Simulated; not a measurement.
# GaSb: stackings, part 2 of 2

Aim: for GaSb, find how other stackings of the layers compare in energy and gap; the parent structure is relaxed first.

DFT r2SCAN, scalar-relativistic, plane waves, PAW. Earlier steps stand in the parts before. The cell was made up by rule, so the compound may not exist in this form.

## Step 9: Relaxation

input.yaml reads:

```yaml
crystal:
  lattice:
    - [4.3206997586, 0.0, 0.0]
    - [-2.1603498793, 3.741835753, 0.0]
    - [0.0, 0.0, 24.9541651445]
  atoms:
    - { symbol: Ga, position: [0.0, 0.0, 0.0] }
    - { symbol: Sb, position: [0.0, 0.0, 0.1071428571] }
    - { symbol: Ga, position: [0.3333333333, 0.6666666667, 0.1428571429] }
    - { symbol: Sb, position: [0.3333333333, 0.6666666667, 0.25] }
    - { symbol: Ga, position: [0.0, 0.0, 0.2857142857] }
    - { symbol: Sb, position: [0.0, 0.0, 0.3928571429] }
    - { symbol: Ga, position: [0.6666666667, 0.3333333333, 0.4285714286] }
    - { symbol: Sb, position: [0.6666666667, 0.3333333333, 0.5357142857] }
    - { symbol: Ga, position: [0.3333333333, 0.6666666667, 0.5714285714] }
    - { symbol: Sb, position: [0.3333333333, 0.6666666667, 0.6785714286] }
    - { symbol: Ga, position: [0.0, 0.0, 0.7142857143] }
    - { symbol: Sb, position: [0.0, 0.0, 0.8214285714] }
    - { symbol: Ga, position: [0.3333333333, 0.6666666667, 0.8571428571] }
    - { symbol: Sb, position: [0.3333333333, 0.6666666667, 0.9642857143] }
basis:
  ecutwfc: 500
kpoints:
  mp_grid: { grid: [12, 12, 2] }
hamiltonian:
  xc: r2scan
scf:
  occupations: { method: gaussian, width: 0.02 }
output:
  forces: true
  stress: true
  eigenvalues: true
  populations: true
relax:
  adjacent_minimum: "off"
  f_tol: 0.01
  max_steps: 45
  cell: { stress_tol: 0.05 }
```

On the command line:

```console
$ dft run input.yaml --threads 1 --pin off --max-ram 2560MiB --backend cpu --events-out ev --progress --plain --runs-dir out
```

The program printed:

```text
Warning: RAYON_NUM_THREADS=1 ignored (pool sized by the plan → 1); use --threads N
Engine: dft, x86_64-unknown-linux-gnu
Pseudopotentials: kind: paw
Pseudopotential: Ga, paw, valence charge 13, recommended cutoff 500 eV (meta_gga), Ga.paw
Pseudopotential: Sb, paw, valence charge 15, recommended cutoff 500 eV (meta_gga), Sb.paw
Functional definition: r2SCAN
  parameter k0 = 0.174
  parameter k1 = 0.065
  parameter a1 = 4.9479
  exchange = r2scan_x(k0 = k0, k1 = k1, a1 = a1)
  correlation = r2scan_c
Crystal: 14 atoms, lattice volume = 403.443 Å³
Basis set: ecut = 500 eV, 10177 PW (Γ), exchange–correlation on 128×128×768 points (64 copies of the dense FFT grid, shifted against one another)
Bands: 118, of which v1, the nominal top of the filled ones, is band 98 counted from 1 (97 counted from 0)
Symmetry: 6 space group operations
Space group: P3m1 (ITA 156), of the structure as read, at distance tolerance 7.4e-5 Å
k-points: 38 of 288 (time reversal used)
Non-local potential: Ga, projectors of the file, l = 0: 2, l = 1: 2, l = 2: 3, l = 3: 1
Non-local potential: Sb, projectors of the file, l = 0: 2, l = 1: 2, l = 2: 2, l = 3: 2
PAW form: soft (Blöchl's): semilocal exchange-correlation on the pseudo side does not see the compensation charge
PAW frozen core: Ga, regenerated for the run's functional (the file was generated under x = pbe(κ = 0.804, μ = 0.2195149727645171), c = pbe(β = 0.06672455060314922))
PAW frozen core: Sb, regenerated for the run's functional (the file was generated under x = pbe(κ = 0.804, μ = 0.2195149727645171), c = pbe(β = 0.06672455060314922))
PAW one-centre angular grid: Ga, 590 points (default); XC on 160 Gauss nodes
PAW one-centre angular grid: Sb, 590 points (default); XC on 160 Gauss nodes
Initial density: superposition of atomic densities (neutral atoms: chi_scale 0, normalization atom), corrected by the library's trained network
Initial wavefunctions: pseudopotential atomic-orbital guess
Functional: x = r2scan, c = r2scan; τ floored in thin density (d = 2e-4 eV/Å³)
SCF iter   1: F=—  HF=-72028.908606 eV  |F-HF|=—  |Δ(HF+E_count)|=         —  Δρ=7.74e-3  dr2=1.03e-1  dr2_τ=2.21e-2  ethr=1.77e-3  ⟨swp⟩=6.2  Hψ=16572  notcnv=0  defer=15
preconditioner: auto → Resta (q_TF=auto, 2.419 Å⁻¹)  ε∞=3.1  [insulator: Δε(μ)=0.335 eV  Ē_g=14.478 eV  σ=0.020 eV  W_gap=1.00  n_scr=96 (ndim 8)  ℏωp=20.8 eV  f_vac=0.090  D(μ)=0.00/eV (n_scr^D=0)  ε∞_Penn≈3.1]
SCF iter   2: F=—  HF=-72028.958477 eV  |F-HF|=—  |Δ(HF+E_count)|=   4.99e-2  Δρ=2.15e-3  dr2=8.24e-3  dr2_τ=2.82e-4  ethr=5.23e-5  ⟨swp⟩=3.0  Hψ=8043  notcnv=0  defer=492
SCF iter   3: F=—  HF=-72028.956650 eV  |F-HF|=—  |Δ(HF+E_count)|=   1.83e-3  Δρ=1.75e-3  dr2=4.65e-3  dr2_τ=5.56e-5  ethr=4.20e-6  ⟨swp⟩=2.0  Hψ=6606  notcnv=0  defer=492
SCF iter   4: F=—  HF=-72028.957189 eV  |F-HF|=—  |Δ(HF+E_count)|=   5.39e-4  Δρ=4.62e-4  dr2=3.87e-4  dr2_τ=7.88e-6  ethr=2.37e-6  ⟨swp⟩=2.0  Hψ=4123  notcnv=0  defer=492
SCF iter   5: F=—  HF=-72028.957264 eV  |F-HF|=—  |Δ(HF+E_count)|=   7.48e-5  Δρ=7.30e-5  dr2=5.95e-5  dr2_τ=1.56e-7  ethr=1.97e-7  ⟨swp⟩=2.0  Hψ=5056  notcnv=0  defer=492
SCF iter   6: F=—  HF=-72028.957427 eV  |F-HF|=—  |Δ(HF+E_count)|=   1.63e-4  Δρ=2.61e-5  dr2=2.97e-5  dr2_τ=5.94e-8  ethr=3.03e-8  ⟨swp⟩=2.0  Hψ=4560  notcnv=0  defer=492
SCF iter   7: F=—  HF=-72028.957426 eV  |F-HF|=—  |Δ(HF+E_count)|=   5.73e-7  Δρ=1.17e-5  dr2=3.40e-6  dr2_τ=4.67e-9  ethr=1.52e-8  ⟨swp⟩=1.9  Hψ=4252  notcnv=0  defer=492
SCF iter   8: F=—  HF=-72028.957426 eV  |F-HF|=—  |Δ(HF+E_count)|=   1.77e-7  Δρ=3.45e-6  dr2=2.06e-7  dr2_τ=8.00e-10  ethr=1.73e-9  ⟨swp⟩=2.0  Hψ=4447  notcnv=0  defer=492
```

It took 11 min on 1 thread of Intel Xeon at 2.50GHz (Skylake/Cascade Lake), shared host.

It was stopped at the time limit.

## Step 10: Next: the stacking ABABCBAB (hhhkhkhh)

It is made as the one before and holds 8 Ga, 8 Sb.

The cell holds 8 Ga, 8 Sb: a = 4.321 Å, b = 4.321 Å, c = 28.519 Å, α = 90.00°, β = 90.00°, γ = 120.00°.

## Step 11: The relaxation run

input.yaml reads:

```yaml
crystal:
  lattice:
    - [4.3206997586, 0.0, 0.0]
    - [-2.1603498793, 3.741835753, 0.0]
    - [0.0, 0.0, 28.5190458795]
  atoms:
    - { symbol: Ga, position: [0.0, 0.0, 0.0] }
    - { symbol: Sb, position: [0.0, 0.0, 0.09375] }
    - { symbol: Ga, position: [0.3333333333, 0.6666666667, 0.125] }
    - { symbol: Sb, position: [0.3333333333, 0.6666666667, 0.21875] }
    - { symbol: Ga, position: [0.0, 0.0, 0.25] }
    - { symbol: Sb, position: [0.0, 0.0, 0.34375] }
    - { symbol: Ga, position: [0.3333333333, 0.6666666667, 0.375] }
    - { symbol: Sb, position: [0.3333333333, 0.6666666667, 0.46875] }
    - { symbol: Ga, position: [0.6666666667, 0.3333333333, 0.5] }
    - { symbol: Sb, position: [0.6666666667, 0.3333333333, 0.59375] }
    - { symbol: Ga, position: [0.3333333333, 0.6666666667, 0.625] }
    - { symbol: Sb, position: [0.3333333333, 0.6666666667, 0.71875] }
    - { symbol: Ga, position: [0.0, 0.0, 0.75] }
    - { symbol: Sb, position: [0.0, 0.0, 0.84375] }
    - { symbol: Ga, position: [0.3333333333, 0.6666666667, 0.875] }
    - { symbol: Sb, position: [0.3333333333, 0.6666666667, 0.96875] }
basis:
  ecutwfc: 500
kpoints:
  mp_grid: { grid: [12, 12, 2] }
hamiltonian:
  xc: r2scan
scf:
  occupations: { method: gaussian, width: 0.02 }
output:
  forces: true
  stress: true
  eigenvalues: true
  populations: true
relax:
  adjacent_minimum: "off"
  f_tol: 0.01
  max_steps: 45
  cell: { stress_tol: 0.05 }
```

On the command line:

```console
$ dft run input.yaml --threads 1 --pin off --max-ram 2560MiB --backend cpu --events-out ev --progress --plain --runs-dir out
```

The program printed:

```text
Warning: RAYON_NUM_THREADS=1 ignored (pool sized by the plan → 1); use --threads N
[... 10 set-up lines as earlier in the session ...]
Crystal: 16 atoms, lattice volume = 461.077 Å³
Basis set: ecut = 500 eV, 11641 PW (Γ), exchange–correlation on 128×128×864 points (64 copies of the dense FFT grid, shifted against one another)
Bands: 135, of which v1, the nominal top of the filled ones, is band 112 counted from 1 (111 counted from 0)
[... 1 set-up line as earlier in the session ...]
Space group: P3m1 (ITA 156), of the structure as read, at distance tolerance 7.7e-5 Å
k-points: 38 of 288 (time reversal used)
[... 10 set-up lines as earlier in the session ...]
SCF iter   1: F=—  HF=-82318.720825 eV  |F-HF|=—  |Δ(HF+E_count)|=         —  Δρ=7.84e-3  dr2=1.20e-1  dr2_τ=2.53e-2  ethr=1.77e-3  ⟨swp⟩=7.1  Hψ=16815  notcnv=0  defer=188
preconditioner: auto → Resta (q_TF=auto, 2.419 Å⁻¹)  ε∞=3.1  [insulator: Δε(μ)=0.343 eV  Ē_g=14.487 eV  σ=0.020 eV  W_gap=1.00  n_scr=110 (ndim 8)  ℏωp=20.8 eV  f_vac=0.089  D(μ)=0.00/eV (n_scr^D=0)  ε∞_Penn≈3.1]
SCF iter   2: F=—  HF=-82318.777002 eV  |F-HF|=—  |Δ(HF+E_count)|=   5.62e-2  Δρ=2.13e-3  dr2=9.27e-3  dr2_τ=3.33e-4  ethr=5.35e-5  ⟨swp⟩=3.0  Hψ=8705  notcnv=0  defer=603
SCF iter   3: F=—  HF=-82318.774466 eV  |F-HF|=—  |Δ(HF+E_count)|=   2.54e-3  Δρ=1.75e-3  dr2=5.24e-3  dr2_τ=6.53e-5  ethr=4.14e-6  ⟨swp⟩=2.0  Hψ=7528  notcnv=0  defer=603
SCF iter   4: F=—  HF=-82318.775163 eV  |F-HF|=—  |Δ(HF+E_count)|=   6.97e-4  Δρ=4.31e-4  dr2=4.36e-4  dr2_τ=8.87e-6  ethr=2.34e-6  ⟨swp⟩=2.0  Hψ=4747  notcnv=0  defer=603
SCF iter   5: F=—  HF=-82318.775254 eV  |F-HF|=—  |Δ(HF+E_count)|=   9.05e-5  Δρ=7.84e-5  dr2=2.48e-4  dr2_τ=3.23e-7  ethr=1.95e-7  ⟨swp⟩=2.0  Hψ=5731  notcnv=0  defer=603
SCF iter   6: F=—  HF=-82318.775242 eV  |F-HF|=—  |Δ(HF+E_count)|=   1.22e-5  Δρ=3.62e-5  dr2=1.03e-5  dr2_τ=9.41e-8  ethr=1.11e-7  ⟨swp⟩=2.0  Hψ=4994  notcnv=0  defer=603
SCF iter   7: F=—  HF=-82318.775431 eV  |F-HF|=—  |Δ(HF+E_count)|=   1.90e-4  Δρ=9.21e-6  dr2=6.77e-7  dr2_τ=8.56e-9  ethr=4.60e-9  ⟨swp⟩=2.0  Hψ=5742  notcnv=0  defer=603
```

Wall time 9.2 min (1 thread of Intel Xeon at 2.50GHz (Skylake/Cascade Lake), shared host).

The run hit its time limit, so its numbers aren't used.

## Step 12: Next: the stacking ABCACACB (hkkhhhkk)

It is made as the one before and holds 8 Ga, 8 Sb.

The cell holds 8 Ga, 8 Sb: a = 4.321 Å, b = 4.321 Å, c = 28.519 Å, α = 90.00°, β = 90.00°, γ = 120.00°.

## Step 13: Relaxation

input.yaml reads:

```yaml
crystal:
  lattice:
    - [4.3206997586, 0.0, 0.0]
    - [-2.1603498793, 3.741835753, 0.0]
    - [0.0, 0.0, 28.5190458795]
  atoms:
    - { symbol: Ga, position: [0.0, 0.0, 0.0] }
    - { symbol: Sb, position: [0.0, 0.0, 0.09375] }
    - { symbol: Ga, position: [0.3333333333, 0.6666666667, 0.125] }
    - { symbol: Sb, position: [0.3333333333, 0.6666666667, 0.21875] }
    - { symbol: Ga, position: [0.6666666667, 0.3333333333, 0.25] }
    - { symbol: Sb, position: [0.6666666667, 0.3333333333, 0.34375] }
    - { symbol: Ga, position: [0.0, 0.0, 0.375] }
    - { symbol: Sb, position: [0.0, 0.0, 0.46875] }
    - { symbol: Ga, position: [0.6666666667, 0.3333333333, 0.5] }
    - { symbol: Sb, position: [0.6666666667, 0.3333333333, 0.59375] }
    - { symbol: Ga, position: [0.0, 0.0, 0.625] }
    - { symbol: Sb, position: [0.0, 0.0, 0.71875] }
    - { symbol: Ga, position: [0.6666666667, 0.3333333333, 0.75] }
    - { symbol: Sb, position: [0.6666666667, 0.3333333333, 0.84375] }
    - { symbol: Ga, position: [0.3333333333, 0.6666666667, 0.875] }
    - { symbol: Sb, position: [0.3333333333, 0.6666666667, 0.96875] }
basis:
  ecutwfc: 500
kpoints:
  mp_grid: { grid: [12, 12, 2] }
hamiltonian:
  xc: r2scan
scf:
  occupations: { method: gaussian, width: 0.02 }
output:
  forces: true
  stress: true
  eigenvalues: true
  populations: true
relax:
  adjacent_minimum: "off"
  f_tol: 0.01
  max_steps: 45
  cell: { stress_tol: 0.05 }
```

On the command line:

```console
$ dft run input.yaml --threads 1 --pin off --max-ram 2560MiB --backend cpu --events-out ev --progress --plain --runs-dir out
```

The program printed:

```text
Warning: RAYON_NUM_THREADS=1 ignored (pool sized by the plan → 1); use --threads N
[... 10 set-up lines as earlier in the session ...]
Crystal: 16 atoms, lattice volume = 461.077 Å³
Basis set: ecut = 500 eV, 11641 PW (Γ), exchange–correlation on 128×128×864 points (64 copies of the dense FFT grid, shifted against one another)
Bands: 135, of which v1, the nominal top of the filled ones, is band 112 counted from 1 (111 counted from 0)
[... 2 set-up lines as earlier in the session ...]
k-points: 38 of 288 (time reversal used)
[... 10 set-up lines as earlier in the session ...]
SCF iter   1: F=—  HF=-82318.770301 eV  |F-HF|=—  |Δ(HF+E_count)|=         —  Δρ=7.83e-3  dr2=1.21e-1  dr2_τ=2.52e-2  ethr=1.77e-3  ⟨swp⟩=7.0  Hψ=16764  notcnv=0  defer=188
preconditioner: auto → Resta (q_TF=auto, 2.419 Å⁻¹)  ε∞=3.1  [insulator: Δε(μ)=0.336 eV  Ē_g=14.493 eV  σ=0.020 eV  W_gap=1.00  n_scr=110 (ndim 8)  ℏωp=20.8 eV  f_vac=0.091  D(μ)=0.00/eV (n_scr^D=0)  ε∞_Penn≈3.1]
SCF iter   2: F=—  HF=-82318.825757 eV  |F-HF|=—  |Δ(HF+E_count)|=   5.55e-2  Δρ=2.11e-3  dr2=9.54e-3  dr2_τ=3.32e-4  ethr=5.42e-5  ⟨swp⟩=3.0  Hψ=8722  notcnv=0  defer=596
SCF iter   3: F=—  HF=-82318.823111 eV  |F-HF|=—  |Δ(HF+E_count)|=   2.65e-3  Δρ=1.75e-3  dr2=5.37e-3  dr2_τ=6.35e-5  ethr=4.26e-6  ⟨swp⟩=2.0  Hψ=7541  notcnv=0  defer=596
SCF iter   4: F=—  HF=-82318.823750 eV  |F-HF|=—  |Δ(HF+E_count)|=   6.40e-4  Δρ=4.36e-4  dr2=5.34e-4  dr2_τ=8.78e-6  ethr=2.40e-6  ⟨swp⟩=2.0  Hψ=4870  notcnv=0  defer=596
SCF iter   5: F=—  HF=-82318.823841 eV  |F-HF|=—  |Δ(HF+E_count)|=   9.04e-5  Δρ=8.78e-5  dr2=4.08e-4  dr2_τ=4.66e-7  ethr=2.39e-7  ⟨swp⟩=2.0  Hψ=5442  notcnv=0  defer=596
```

Run time: 7.3 min. Hardware: 1 thread of Intel Xeon at 2.50GHz (Skylake/Cascade Lake), shared host.

It was stopped at the time limit.

## Step 14: The stacking ABCABACAC (kkkkhkhhh)

Close-packed layers are stacked in the order given (tetrahedral net, a letter for each double layer) and fully relaxed; h and k in a name mark layers with hexagonal and cubic surroundings. Energies count from the base stacking, -5144.9204 eV an atom.

The cell holds 9 Ga, 9 Sb: a = 4.321 Å, b = 4.321 Å, c = 32.084 Å, α = 90.00°, β = 90.00°, γ = 120.00°.

## Step 15: Relaxation

input.yaml reads:

```yaml
crystal:
  lattice:
    - [4.3206997586, 0.0, 0.0]
    - [-2.1603498793, 3.741835753, 0.0]
    - [0.0, 0.0, 32.0839266144]
  atoms:
    - { symbol: Ga, position: [0.0, 0.0, 0.0] }
    - { symbol: Sb, position: [0.0, 0.0, 0.0833333333] }
    - { symbol: Ga, position: [0.3333333333, 0.6666666667, 0.1111111111] }
    - { symbol: Sb, position: [0.3333333333, 0.6666666667, 0.1944444444] }
    - { symbol: Ga, position: [0.6666666667, 0.3333333333, 0.2222222222] }
    - { symbol: Sb, position: [0.6666666667, 0.3333333333, 0.3055555556] }
    - { symbol: Ga, position: [0.0, 0.0, 0.3333333333] }
    - { symbol: Sb, position: [0.0, 0.0, 0.4166666667] }
    - { symbol: Ga, position: [0.3333333333, 0.6666666667, 0.4444444444] }
    - { symbol: Sb, position: [0.3333333333, 0.6666666667, 0.5277777778] }
    - { symbol: Ga, position: [0.0, 0.0, 0.5555555556] }
    - { symbol: Sb, position: [0.0, 0.0, 0.6388888889] }
    - { symbol: Ga, position: [0.6666666667, 0.3333333333, 0.6666666667] }
    - { symbol: Sb, position: [0.6666666667, 0.3333333333, 0.75] }
    - { symbol: Ga, position: [0.0, 0.0, 0.7777777778] }
    - { symbol: Sb, position: [0.0, 0.0, 0.8611111111] }
    - { symbol: Ga, position: [0.6666666667, 0.3333333333, 0.8888888889] }
    - { symbol: Sb, position: [0.6666666667, 0.3333333333, 0.9722222222] }
basis:
  ecutwfc: 500
kpoints:
  mp_grid: { grid: [12, 12, 2] }
hamiltonian:
  xc: r2scan
scf:
  occupations: { method: gaussian, width: 0.02 }
output:
  forces: true
  stress: true
  eigenvalues: true
  populations: true
relax:
  adjacent_minimum: "off"
  f_tol: 0.01
  max_steps: 45
  cell: { stress_tol: 0.05 }
```

On the command line:

```console
$ dft run input.yaml --threads 1 --pin off --max-ram 2560MiB --backend cpu --events-out ev --progress --plain --runs-dir out
```

The program printed:

```text
Warning: RAYON_NUM_THREADS=1 ignored (pool sized by the plan → 1); use --threads N
[... 10 set-up lines as earlier in the session ...]
Crystal: 18 atoms, lattice volume = 518.712 Å³
Basis set: ecut = 500 eV, 13071 PW (Γ), exchange–correlation on 128×128×960 points (64 copies of the dense FFT grid, shifted against one another)
Bands: 152, of which v1, the nominal top of the filled ones, is band 126 counted from 1 (125 counted from 0)
[... 1 set-up line as earlier in the session ...]
Space group: P3m1 (ITA 156), of the structure as read, at distance tolerance 8.0e-5 Å
k-points: 38 of 288 (time reversal used)
[... 10 set-up lines as earlier in the session ...]
SCF iter   1: F=—  HF=-92608.607322 eV  |F-HF|=—  |Δ(HF+E_count)|=         —  Δρ=7.27e-3  dr2=1.23e-1  dr2_τ=2.86e-2  ethr=1.77e-3  ⟨swp⟩=9.2  Hψ=23868  notcnv=1
preconditioner: auto → Resta (q_TF=auto, 2.419 Å⁻¹)  ε∞=3.0  [insulator: Δε(μ)=0.334 eV  Ē_g=14.506 eV  σ=0.020 eV  W_gap=1.00  n_scr=126 (ndim 8)  ℏωp=20.8 eV  f_vac=0.091  D(μ)=0.00/eV (n_scr^D=0)  ε∞_Penn≈3.0]
Error: SIGTERM received: cancelled by the caller after 1 completed SCF iterations
```

It took 5 min on 1 thread of Intel Xeon at 2.50GHz (Skylake/Cascade Lake), shared host.

The run hit its time limit, so its numbers aren't used.

## Step 16: Building the stacking ABABABACB (hhhhhhkkk)

It is made as the one before and holds 9 Ga, 9 Sb.

The cell holds 9 Ga, 9 Sb: a = 4.321 Å, b = 4.321 Å, c = 32.084 Å, α = 90.00°, β = 90.00°, γ = 120.00°.

## Step 17: Relaxing it

input.yaml reads:

```yaml
crystal:
  lattice:
    - [4.3206997586, 0.0, 0.0]
    - [-2.1603498793, 3.741835753, 0.0]
    - [0.0, 0.0, 32.0839266144]
  atoms:
    - { symbol: Ga, position: [0.0, 0.0, 0.0] }
    - { symbol: Sb, position: [0.0, 0.0, 0.0833333333] }
    - { symbol: Ga, position: [0.3333333333, 0.6666666667, 0.1111111111] }
    - { symbol: Sb, position: [0.3333333333, 0.6666666667, 0.1944444444] }
    - { symbol: Ga, position: [0.0, 0.0, 0.2222222222] }
    - { symbol: Sb, position: [0.0, 0.0, 0.3055555556] }
    - { symbol: Ga, position: [0.3333333333, 0.6666666667, 0.3333333333] }
    - { symbol: Sb, position: [0.3333333333, 0.6666666667, 0.4166666667] }
    - { symbol: Ga, position: [0.0, 0.0, 0.4444444444] }
    - { symbol: Sb, position: [0.0, 0.0, 0.5277777778] }
    - { symbol: Ga, position: [0.3333333333, 0.6666666667, 0.5555555556] }
    - { symbol: Sb, position: [0.3333333333, 0.6666666667, 0.6388888889] }
    - { symbol: Ga, position: [0.0, 0.0, 0.6666666667] }
    - { symbol: Sb, position: [0.0, 0.0, 0.75] }
    - { symbol: Ga, position: [0.6666666667, 0.3333333333, 0.7777777778] }
    - { symbol: Sb, position: [0.6666666667, 0.3333333333, 0.8611111111] }
    - { symbol: Ga, position: [0.3333333333, 0.6666666667, 0.8888888889] }
    - { symbol: Sb, position: [0.3333333333, 0.6666666667, 0.9722222222] }
basis:
  ecutwfc: 500
kpoints:
  mp_grid: { grid: [12, 12, 2] }
hamiltonian:
  xc: r2scan
scf:
  occupations: { method: gaussian, width: 0.02 }
output:
  forces: true
  stress: true
  eigenvalues: true
  populations: true
relax:
  adjacent_minimum: "off"
  f_tol: 0.01
  max_steps: 45
  cell: { stress_tol: 0.05 }
```

On the command line:

```console
$ dft run input.yaml --threads 1 --pin off --max-ram 2560MiB --backend cpu --events-out ev --progress --plain --runs-dir out
```

The program printed:

```text
Warning: RAYON_NUM_THREADS=1 ignored (pool sized by the plan → 1); use --threads N
[... 10 set-up lines as earlier in the session ...]
Crystal: 18 atoms, lattice volume = 518.712 Å³
Basis set: ecut = 500 eV, 13071 PW (Γ), exchange–correlation on 128×128×960 points (64 copies of the dense FFT grid, shifted against one another)
Bands: 152, of which v1, the nominal top of the filled ones, is band 126 counted from 1 (125 counted from 0)
[... 2 set-up lines as earlier in the session ...]
k-points: 38 of 288 (time reversal used)
[... 10 set-up lines as earlier in the session ...]
```

It took 69 s on 1 thread of Intel Xeon at 2.50GHz (Skylake/Cascade Lake), shared host.

It was stopped at the time limit.

## Step 18: Summary of results

What follows sums up all 2 parts. Changes of volume or cell count from the first structure of part 1.

| quantity | value |
| --- | --- |
| relaxed cell | a = 4.321 Å, b = 4.321 Å, c = 7.130 Å, α = 90.00°, β = 90.00°, γ = 120.00° |
| space group (0.01 Å) | P6_3mc (No. 186) |
| volume | 28.82 Å³/atom |
| formation energy (elements from runs with the same settings, not shown) | -0.22 eV/atom |
| stacking ABC (kkk) | timeout |
| stacking ABACBAB (hhkkkhh) | timeout |
| stacking ABABCBAB (hhhkhkhh) | timeout |
| stacking ABCACACB (hkkhhhkk) | timeout |
| stacking ABCABACAC (kkkkhkhhh) | timeout |
| stacking ABABABACB (hhhhhhkkk) | timeout |
| step 4, run with ecutrho_ratio 4, lower_state_search full (against step 3) | out of time, 7 SCF cycles |

Relaxation raised the volume by 0.7 %. These runs have no spin-orbit coupling; with Sb it would split and shift bands.
